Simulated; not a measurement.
Write a Python script for the program, Python API that makes vertical energies of changing the electron count of CH4O2SSi, SMILES OC1S[SiH]1O. Level of theory (for the species named): MP2, cc-pVDZ basis, multiplicity 1.

```xyz
9

O     0.8593    1.4916   -0.2665
C     0.7823    0.1072   -0.4920
S    -0.5883   -0.3995   -1.4112
Si   -0.0809   -0.9133    0.6822
O    -1.4092   -0.2461    1.4933
H     0.5513    2.0053   -1.1036
H     1.7588   -0.3287   -0.7813
H    -0.0806   -2.3872    0.6806
H    -1.7042    0.6243    1.1814
```

`ip_ch4o2ssi.py`:
```python
"""Vertical ionisation energy of CH4O2SSi."""

import dft as az
from ase import Atoms


def single_point(molecule, charge=0, unpaired=0):
    calc = molecule.calculation().basis(gaussian="cc-pVDZ").correlation("MP2")
    if charge:
        calc = calc.charge(charge)
    if unpaired:
        calc = calc.spin("collinear", total=unpaired)
    report = calc.run(threads=1).report
    if report["published_state_doubts"]:
        print("  doubts:", report["published_state_doubts"])
    return report["free_energy_ev"]

atoms = Atoms(["O", "C", "S", "Si", "O", "H", "H", "H", "H"], positions=[
    (0.8593, 1.4916, -0.2665),
    (0.7823, 0.1072, -0.492),
    (-0.5883, -0.3995, -1.4112),
    (-0.0809, -0.9133, 0.6822),
    (-1.4092, -0.2461, 1.4933),
    (0.5513, 2.0053, -1.1036),
    (1.7588, -0.3287, -0.7813),
    (-0.0806, -2.3872, 0.6806),
    (-1.7042, 0.6243, 1.1814),
])
geometry = az.Crystal.molecule_from_ase(atoms)

# total-energy differences at one geometry
parent = single_point(geometry, 0, 0)
cation = single_point(geometry, 1, 1)
print(f"E(N)   = {parent:.5f} eV")
print(f"E(N-1) = {cation:.5f} eV  (1 unpaired)")
print(f"vertical ionisation energy {cation - parent:.3f} eV")
```

```console
$ python ip_ch4o2ssi.py
E(N)   = -23867.32724 eV
E(N-1) = -23858.75001 eV  (1 unpaired)
vertical ionisation energy 8.577 eV
```

At this unrelaxed geometry removing an electron costs 8.58 eV.

Reading the output:
- These settings explore the input space; basis and method may be short of convergence.
- The geometry is a force-field or estimated start, not a minimum of this method, and the basis set is short of its limit. All parts are taken at fixed geometry, without zero-point energy. At an unrelaxed start these energies can be a whole eV from those at the minimum, and a small affinity can change sign.
- Timing: 7.7 s on 1 thread of Arm Neoverse V1 (shared host), peak memory 0.32 GiB.
